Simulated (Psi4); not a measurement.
# PbSe (SMILES [Se][Pb]) at BP86/def2-SV(P) (core potential, sweep point 1)

What is the energy change on altering one bond length of PbSe at BP86/def2-SV(P) (core potential, sweep point 1)? The job is set up through a Python script.

The calculation is run with Psi4 1.11.

## Step 1: The molecule

The species is PbSe (2 atoms), meant as a singlet with charge 0. As SMILES, `[Se][Pb]`. Geometry: relaxed at PBE0-D4/def2-TZVP.

Bond lengths: Se1–Pb2 2.402 Å.

## Step 2: The energy at BP86/def2-SV(P) (core potential, sweep point 1)

pbse.py reads:

```python
import psi4

psi4.set_memory(1600000000)
psi4.set_num_threads(1)
psi4.set_output_file('psi4.out', False)

molecule = psi4.geometry("""
Se     0.00000000     0.00000000    -0.00941084
Pb     0.00000000     0.00000000     4.52999477
units bohr
symmetry c1
""")

psi4.set_options({
    'puream': True,
    'scf_type': 'pk',
    'dft_radial_points': 99,
    'dft_spherical_points': 590,
})

result, w = psi4.energy('bp86/def2-SV(P)', return_wfn=True)
print(f'total energy {result:.8f} hartree = {result * 27.211386:.5f} eV')
```

The run is started by

```sh
$ python pbse.py
```

psi4.out:

```text
[...]
    !!!  WARNING: ECP capability is in beta. Please check occupations closely.  !!!
[...]
  Running in c1 symmetry.
[...]
  Nuclear repulsion =  164.779282633877699
[...]
  Multiplicity = 1
[...]
  Nalpha       = 28
  Nbeta        = 28
[...]
    Number of basis functions: 58
[...]
   @RKS iter   1: -2593.54507730052728   -2.58733e+00   3.65033e-02 ADIIS/DIIS
[...]
   @RKS iter  12: -2594.61273049046758   -1.81717e-09   2.30183e-07 DIIS
[...]
    Orbital Energies [Eh]
    ---------------------
    Doubly Occupied:
       1A   -452.146401     2A    -57.380733     3A    -51.543377
       4A    -51.543310     5A    -51.543310     6A     -7.517393
       7A     -5.508424     8A     -5.506907     9A     -5.506907
      10A     -5.339138    11A     -3.211916    12A     -3.211916
      13A     -3.205049    14A     -1.948481    15A     -1.947514
      16A     -1.947514    17A     -1.946153    18A     -1.946151
      19A     -0.798807    20A     -0.795186    21A     -0.795186
      22A     -0.790168    23A     -0.790168    24A     -0.594873
      25A     -0.441814    26A     -0.228659    27A     -0.217867
      28A     -0.217867
[...]
  @RKS Final Energy: -2594.61273049046758
   => Energetics <=
    Nuclear Repulsion Energy =            164.7792826338776990
    One-Electron Energy =               -4009.0745308496534562
    Two-Electron Energy =                1353.3127754983875093
    DFT Exchange-Correlation Energy =    -103.6302577730796202
    Empirical Dispersion Energy =           0.0000000000000000
    VV10 Nonlocal Energy =                  0.0000000000000000
    Total Energy =                      -2594.6127304904675839
[...]
 Multipole Moments:
 ------------------------------------------------------------------------------------
     Multipole            Electronic (a.u.)      Nuclear  (a.u.)        Total (a.u.)
 ------------------------------------------------------------------------------------
 L = 1.  Multiply by 2.5417464519 to convert [e a0] to [Debye]
 Dipole X            :         -0.0000005            0.0000000           -0.0000005
 Dipole Y            :          0.0000001            0.0000000            0.0000001
 Dipole Z            :         84.9958931          -83.7743233            1.2215698
 Magnitude           :                                                    1.2215698
[...]
```

On the terminal:

```text
total energy -2594.61273049 hartree = -70603.00853 eV
```

Wall time 6 s (1 thread of Intel Xeon at 2.70GHz, shared host); peak memory 0.38 GiB.

## Step 3: The distorted shape at the same level

job.py reads:

```python
import psi4

psi4.set_memory('1600 MB')
psi4.set_num_threads(1)
psi4.set_output_file('pbse.out', False)

mol = psi4.geometry("""
0 1
Se     0.00000000     0.00000000    -3.64099202
Pb     0.00000000     0.00000000     4.52999477
units bohr
symmetry c1
""")

psi4.set_options(dict(puream=True, scf_type='pk', dft_radial_points=99, dft_spherical_points=590))

result = psi4.energy("bp86/def2-SV(P)", molecule=mol)
print(f'bp86/def2-SV(P) energy: {result:.10f} Eh')
```

The run is started by

```sh
$ python job.py
```

pbse.out:

```text
[...]
    !!!  WARNING: ECP capability is in beta. Please check occupations closely.  !!!
[...]
  Running in c1 symmetry.
[...]
  Nuclear repulsion =   91.543410756144411
[...]
  Multiplicity = 1
[...]
  Nalpha       = 28
  Nbeta        = 28
[...]
    Number of basis functions: 58
[...]
   @RKS iter   1: -2592.79337646734939   -2.21194e+00   3.75510e-02 DIIS/ADIIS
[...]
   @RKS iter  27: -2594.45430357888063   -6.31235e-09   4.29541e-07 DIIS
[...]
    Orbital Energies [Eh]
    ---------------------
    Doubly Occupied:
       1A   -452.138383     2A    -57.370909     3A    -51.534291
       4A    -51.533490     5A    -51.533490     6A     -7.506012
       7A     -5.497637     8A     -5.495167     9A     -5.495167
      10A     -5.381542    11A     -3.252215    12A     -3.252215
      13A     -3.250471    14A     -1.936450    15A     -1.935856
      16A     -1.935856    17A     -1.934048    18A     -1.934046
      19A     -0.833225    20A     -0.833225    21A     -0.831347
      22A     -0.831347    23A     -0.830640    24A     -0.542488
      25A     -0.490400    26A     -0.188244    27A     -0.175464
      28A     -0.175464
[...]
  @RKS Final Energy: -2594.45430357888063
   => Energetics <=
    Nuclear Repulsion Energy =             91.5434107561444108
    One-Electron Energy =               -3862.2339721782236666
    Two-Electron Energy =                1279.7043358445794183
    DFT Exchange-Correlation Energy =    -103.4680780013807890
    Empirical Dispersion Energy =           0.0000000000000000
    VV10 Nonlocal Energy =                  0.0000000000000000
    Total Energy =                      -2594.4543035788806264
[...]
 Multipole Moments:
 ------------------------------------------------------------------------------------
     Multipole            Electronic (a.u.)      Nuclear  (a.u.)        Total (a.u.)
 ------------------------------------------------------------------------------------
 L = 1.  Multiply by 2.5417464519 to convert [e a0] to [Debye]
 Dipole X            :         -0.0000000            0.0000000           -0.0000000
 Dipole Y            :          0.0000000            0.0000000            0.0000000
 Dipole Z            :        153.3191393         -150.7948282            2.5243111
 Magnitude           :                                                    2.5243111
[...]
```

The script printed:

```text
bp86/def2-SV(P) energy: -2594.4543035789 Eh
```

It took 7.5 s on 1 thread of Intel Xeon at 2.70GHz, shared host; peak memory 0.36 GiB.

## Step 4: Summary of results

At BP86/def2-SV(P) (core potential, sweep point 1):

| quantity | value |
| --- | --- |
| first shape: total energy | -2594.61273 Eh |
| first shape: dipole moment | 3.10 D |
| first shape: HOMO energy | -5.93 eV |
| first shape: LUMO energy | -3.14 eV |
| first shape: HOMO–LUMO gap | 2.79 eV |
| distorted shape: total energy | -2594.45430 Eh |
| distorted shape: dipole moment | 6.42 D |
| distorted shape: HOMO energy | -4.77 eV |
| distorted shape: LUMO energy | -4.57 eV |
| distorted shape: HOMO–LUMO gap | 0.21 eV |
| energy change with the Se1–Pb2 bond stretched from 2.402 to 4.324 Å | 4.311 eV |

**Reading.** One bond (distorted shape) is far stretched, which a spin-restricted single reference describes badly; a broken-symmetry solution may lie lower. With the Se1–Pb2 bond stretched from 2.402 to 4.324 Å the energy rises by 4.31 eV (99 kcal/mol). The first shape isn't relaxed at this level, so the change isn't measured from a minimum. A restricted reference can't describe the breaking bond well at this length.
